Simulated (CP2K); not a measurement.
**C2H5F3Si (SMILES CC(F)(F)[SiH2]F) at MNDO**

Aim: the energy difference between two shapes of C2H5F3Si at MNDO, from 2 runs. 

The results are computed with CP2K 2026.2.

3 further runs of the same task are left out: 3 set aside as unsound or not needed.

## (1) The molecule

C2H5F3Si: 11 atoms, total charge 0, spin state singlet. SMILES: `CC(F)(F)[SiH2]F`. Geometry: a rough force-field guess. This is one conformer, not always the lowest.

Bond lengths: C1–C2 1.522 Å, C2–F3 1.395 Å, C2–F4 1.412 Å, C2–Si5 1.859 Å, Si5–F6 1.631 Å, C1–H7 1.085 Å, C1–H8 1.037 Å, C1–H9 1.175 Å, Si5–H10 1.509 Å, Si5–H11 1.451 Å. Some angles: C1–C2–F3 109.2°, C1–C2–F4 105.3°, C1–C2–Si5 118.3°, F3–C2–F4 108.2°, F3–C2–Si5 108.9°, F4–C2–Si5 106.4°, C2–Si5–F6 109.6°, C2–C1–H7 113.0°, C2–C1–H8 111.0°, C2–C1–H9 109.5°.

## (2) Energy and forces at MNDO

molecule.xyz

```xyz
11

C     -0.365800    -0.647600     1.245800
C     -0.118400    -0.597000    -0.254800
F     -1.274500    -0.999700    -0.923700
F      0.890200    -1.554700    -0.499500
Si     0.480800     0.999100    -0.996200
F     -0.532300     2.209100    -0.584100
H      0.501900    -0.357900     1.829100
H     -0.711800    -1.581900     1.534000
H     -1.207000     0.121700     1.530100
H      1.820300     1.381200    -0.417000
H      0.582000     0.970600    -2.443200
```

molecule.inp

```
&GLOBAL
   PROJECT molecule
   RUN_TYPE ENERGY_FORCE
   PRINT_LEVEL MEDIUM
&END GLOBAL

&FORCE_EVAL
   METHOD QS
   &DFT
      &QS
         METHOD MNDO
         EPS_DEFAULT 1.0E-10
         &SE
            &COULOMB
               CUTOFF [angstrom] 50
               RC_RANGE [angstrom] 0
            &END COULOMB
            &EXCHANGE
               CUTOFF [angstrom] 50
               RC_RANGE [angstrom] 0
            &END EXCHANGE
         &END SE
      &END QS
      &POISSON
         PERIODIC NONE
         POISSON_SOLVER ANALYTIC
      &END POISSON
      ! SCF settings
      &SCF
         SCF_GUESS ATOMIC
         EPS_SCF 1.0E-06
         MAX_SCF 150
         ADDED_MOS 2
         &DIAGONALIZATION
            ALGORITHM STANDARD
         &END DIAGONALIZATION
         &MIXING
            METHOD DIRECT_P_MIXING
            ALPHA 0.4
         &END MIXING
      &END SCF
      &PRINT
         &MOMENTS
            PERIODIC F
            REFERENCE COM
            MAX_MOMENT 1
         &END MOMENTS
         &MO ON
            ENERGIES T
            OCCUPATION_NUMBERS T
            NDIGITS 6
            &EACH
               QS_SCF 0
            &END EACH
            ADD_LAST NUMERIC
         &END MO
         &HIRSHFELD OFF
         &END HIRSHFELD
      &END PRINT
   &END DFT
   ! atoms, cell and kinds
   &SUBSYS
      ! box in angstrom
      &CELL
         ABC 13.1 13.8 14.3
         PERIODIC NONE
      &END CELL
      &TOPOLOGY
         COORD_FILE_NAME molecule.xyz
         COORD_FILE_FORMAT XYZ
         &CENTER_COORDINATES
         &END CENTER_COORDINATES
      &END TOPOLOGY
   &END SUBSYS
   ! extra output
   &PRINT
      &FORCES ON
      &END FORCES
   &END PRINT
&END FORCE_EVAL
```

Run with:

```sh
$ OMP_NUM_THREADS=1 cp2k.psmp -i molecule.inp -o molecule.out
```

The program printed:

```text
CP2K| version string:                                       CP2K version 2026.2
[...]
 GLOBAL| Method name                                                        CP2K
[...]
 GLOBAL| Run type                                                   ENERGY_FORCE
[...]
                             - Atoms:                                         11
[...]
                             - Spherical basis functions:                     29
[...]
 Number of electrons:                                                         38
[...]
     1 P_Mix/Diag. 0.40E+00    0.0     0.76395971       -60.8349954452 -6.08E+01
[...]
    18 DIIS/Diag.  0.61E-07    0.0     0.00000022       -68.1662124817 -1.55E-12
  *** SCF run converged in    18 steps ***
  Core-core repulsion energy [eV]:                           3394.04326182789373
  Core Hamiltonian energy [eV]:                             -3082.16392536449666
  Two-electron integral energy [eV]:                        -4333.55262070280969
  Electronic energy [eV]:                                   -5248.94023571590151
  Total energy [eV]:                                        -1854.89697388800778
  Atomic reference energy [eV]:                              1846.69879975169147
  Heat of formation [kcal/mol]:                              -189.05440178350747
[...]
 SE_DIPOLE| Moment [Debye]         -1.07229130      -0.97946478      -0.77955201
 SE_DIPOLE| Derivative [a.u.]       0.00000000       0.00000000       0.00000000
 ENERGY| Total FORCE_EVAL ( QS ) energy [hartree]            -68.166212481732657
 FORCES| Atomic forces [hartree/bohr]
 FORCES|   Atom     x               y               z               |f|
 FORCES|      1 -3.76291653E-02  7.77863236E-02  1.73732439E-02   8.81390710E-02
 FORCES|      2  1.18928137E-02 -4.09186354E-02 -4.14533798E-02   5.94487715E-02
 FORCES|      3  3.95690703E-02  3.38587212E-04  1.30552585E-02   4.16685222E-02
 FORCES|      4 -4.24626263E-02  2.43170456E-02 -7.55359431E-03   4.95121210E-02
 FORCES|      5  2.66260163E-02  5.46100345E-02 -7.32013483E-03   6.11946484E-02
 FORCES|      6  1.86619774E-02 -2.74381542E-02 -8.35945135E-03   3.42199084E-02
 FORCES|      7  1.59214886E-02  3.19107957E-03  7.77102202E-03   1.80018214E-02
 FORCES|      8 -1.77259397E-02 -5.35419152E-02  2.19226891E-02   6.05107422E-02
 FORCES|      9  2.62160194E-02 -2.34625983E-02 -8.58354296E-03   3.62139531E-02
 FORCES|     10 -3.72133927E-02 -1.28334384E-02 -1.46320610E-02   4.19956063E-02
 FORCES|     11 -3.85626178E-03 -2.04832912E-03  2.77799507E-02   2.81210253E-02
 FORCES| Sum     1.77635684E-15 -1.42941214E-15 -1.18655086E-15
 FORCES| Total atomic force                                       2.57032403E-15
[...]
```

It took 1.5 s on 1 thread of Intel Xeon Platinum 8259CL at 2.50GHz (Skylake/Cascade Lake), shared host; peak memory 0.18 GiB.

## (3) The distorted shape

molecule.xyz

```xyz
11

C     -0.304895    -0.597244     1.151579
C     -0.117700    -0.549856    -0.296570
F     -1.214958    -1.093181    -0.970036
F      0.947850    -1.585933    -0.473696
Si     0.505333     1.075458    -1.000846
F     -0.690230     2.194317    -0.572552
H      0.507565    -0.411261     1.833369
H     -0.717890    -1.595482     1.640971
H     -1.221541     0.244190     1.454298
H      1.812173     1.400481    -0.337232
H      0.619970     0.989753    -2.463268
```

job.inp

```
&GLOBAL
   PROJECT job
   RUN_TYPE ENERGY_FORCE
   PRINT_LEVEL MEDIUM
&END GLOBAL
&FORCE_EVAL
   METHOD QS
   &DFT
      CHARGE 0
      MULTIPLICITY 1
      &QS
         METHOD MNDO
         EPS_DEFAULT 1.0E-10
         &SE
            &COULOMB
               CUTOFF [angstrom] 50
               RC_RANGE [angstrom] 0
            &END COULOMB
            &EXCHANGE
               CUTOFF [angstrom] 50
               RC_RANGE [angstrom] 0
            &END EXCHANGE
         &END SE
      &END QS
      &POISSON
         PERIODIC NONE
         POISSON_SOLVER ANALYTIC
      &END POISSON
      &SCF
         SCF_GUESS ATOMIC
         EPS_SCF 1.0E-06
         MAX_SCF 150
         ADDED_MOS 2
         &DIAGONALIZATION
            ALGORITHM STANDARD
         &END DIAGONALIZATION
         &MIXING
            METHOD DIRECT_P_MIXING
            ALPHA 0.4
         &END MIXING
      &END SCF
      &PRINT
         &MOMENTS
            PERIODIC F
            REFERENCE COM
            MAX_MOMENT 1
         &END MOMENTS
         &MO ON
            ENERGIES T
            OCCUPATION_NUMBERS T
            NDIGITS 6
            &EACH
               QS_SCF 0
            &END EACH
            ADD_LAST NUMERIC
         &END MO
         &HIRSHFELD OFF
         &END HIRSHFELD
      &END PRINT
   &END DFT
   &SUBSYS
      &CELL
         ABC [angstrom] 13 13.8 14.3
         PERIODIC NONE
      &END CELL
      &TOPOLOGY
         COORD_FILE_NAME molecule.xyz
         COORD_FILE_FORMAT XYZ
         &CENTER_COORDINATES
         &END CENTER_COORDINATES
      &END TOPOLOGY
   &END SUBSYS
   &PRINT
      &FORCES ON
      &END FORCES
   &END PRINT
&END FORCE_EVAL
```

Run with:

```sh
$ OMP_NUM_THREADS=1 cp2k.psmp -i job.inp -o job.out
```

The program printed:

```text
CP2K| version string:                                       CP2K version 2026.2
[...]
 GLOBAL| Method name                                                        CP2K
[...]
 GLOBAL| Run type                                                   ENERGY_FORCE
[...]
                             - Atoms:                                         11
[...]
                             - Spherical basis functions:                     29
[...]
 Number of electrons:                                                         38
[...]
     1 P_Mix/Diag. 0.40E+00    0.0     0.75293829       -61.0219796800 -6.10E+01
[...]
    17 DIIS/Diag.  0.64E-07    0.0     0.00000009       -68.1242668180 -2.93E-12
  *** SCF run converged in    17 steps ***
  Core-core repulsion energy [eV]:                           3358.89198498774203
  Core Hamiltonian energy [eV]:                             -3080.51148313108069
  Two-electron integral energy [eV]:                        -4264.27215237584278
  Electronic energy [eV]:                                   -5212.64755931900254
  Total energy [eV]:                                        -1853.75557433125982
  Atomic reference energy [eV]:                              1846.69879975169147
  Heat of formation [kcal/mol]:                              -162.73310062438111
[...]
 SE_DIPOLE| Moment [Debye]         -1.56068900      -1.89699571      -0.54227964
 SE_DIPOLE| Derivative [a.u.]       0.00000000       0.00000000       0.00000000
 ENERGY| Total FORCE_EVAL ( QS ) energy [hartree]            -68.124266818007484
 FORCES| Atomic forces [hartree/bohr]
 FORCES|   Atom     x               y               z               |f|
 FORCES|      1 -1.20591940E-01  2.12536585E-02  1.14278536E-01   1.67492441E-01
 FORCES|      2  5.03710477E-02 -1.02389970E-01 -7.50731593E-02   1.36590364E-01
 FORCES|      3  4.48716416E-02  2.07947708E-02  1.97967688E-02   5.32709937E-02
 FORCES|      4 -6.57935952E-02  6.41139967E-02 -1.17534077E-02   9.26150330E-02
 FORCES|      5 -1.34396592E-02  4.67180167E-02  1.20104775E-04   4.86128784E-02
 FORCES|      6  5.37112310E-02 -4.36002260E-02 -2.01520029E-02   7.20553902E-02
 FORCES|      7  2.29267072E-02  1.29794117E-02  1.70882994E-03   2.64011198E-02
 FORCES|      8  1.08682857E-02  3.37753633E-02 -2.88648067E-02   4.57391721E-02
 FORCES|      9  5.87504075E-02 -5.24718297E-02 -1.63994099E-02   8.04602010E-02
 FORCES|     10 -3.84890249E-02 -5.82496724E-03 -1.83358598E-02   4.30295135E-02
 FORCES|     11 -3.18510118E-03  4.65177521E-03  3.46744066E-02   3.51297360E-02
 FORCES| Sum     1.44328993E-15 -4.78783679E-16 -1.11022302E-16
 FORCES| Total atomic force                                       1.52467885E-15
[...]
```

Wall time 1.5 s (1 thread of Intel Xeon Platinum 8259CL at 2.50GHz (Skylake/Cascade Lake), shared host); peak memory 0.19 GiB.

## (4) Summary of results

Level: MNDO.

```
                                                  quantity            value
                                 first shape: total energy     -68.16621 Eh
                                first shape: dipole moment           1.65 D
                                  first shape: HOMO energy        -11.90 eV
                                  first shape: LUMO energy          0.94 eV
                                first shape: HOMO–LUMO gap         12.85 eV
    first shape: heat of formation at this unrelaxed shape  -189.1 kcal/mol
                     first shape: largest force on an atom       4.532 eV/Å
                             distorted shape: total energy     -68.12427 Eh
                            distorted shape: dipole moment           2.52 D
                              distorted shape: HOMO energy        -12.06 eV
                              distorted shape: LUMO energy          0.85 eV
                            distorted shape: HOMO–LUMO gap         12.91 eV
distorted shape: heat of formation at this unrelaxed shape  -162.7 kcal/mol
                 distorted shape: largest force on an atom       8.613 eV/Å
                    energy change with the atoms displaced         1.141 eV
```

What this shows: With the atoms displaced the energy rises by 1.14 eV (26 kcal/mol). The first shape isn't relaxed at this level, so the change isn't measured from a minimum. The largest force (first shape) is 4.53 eV/Å: the shape isn't a stationary point for this species at this level.
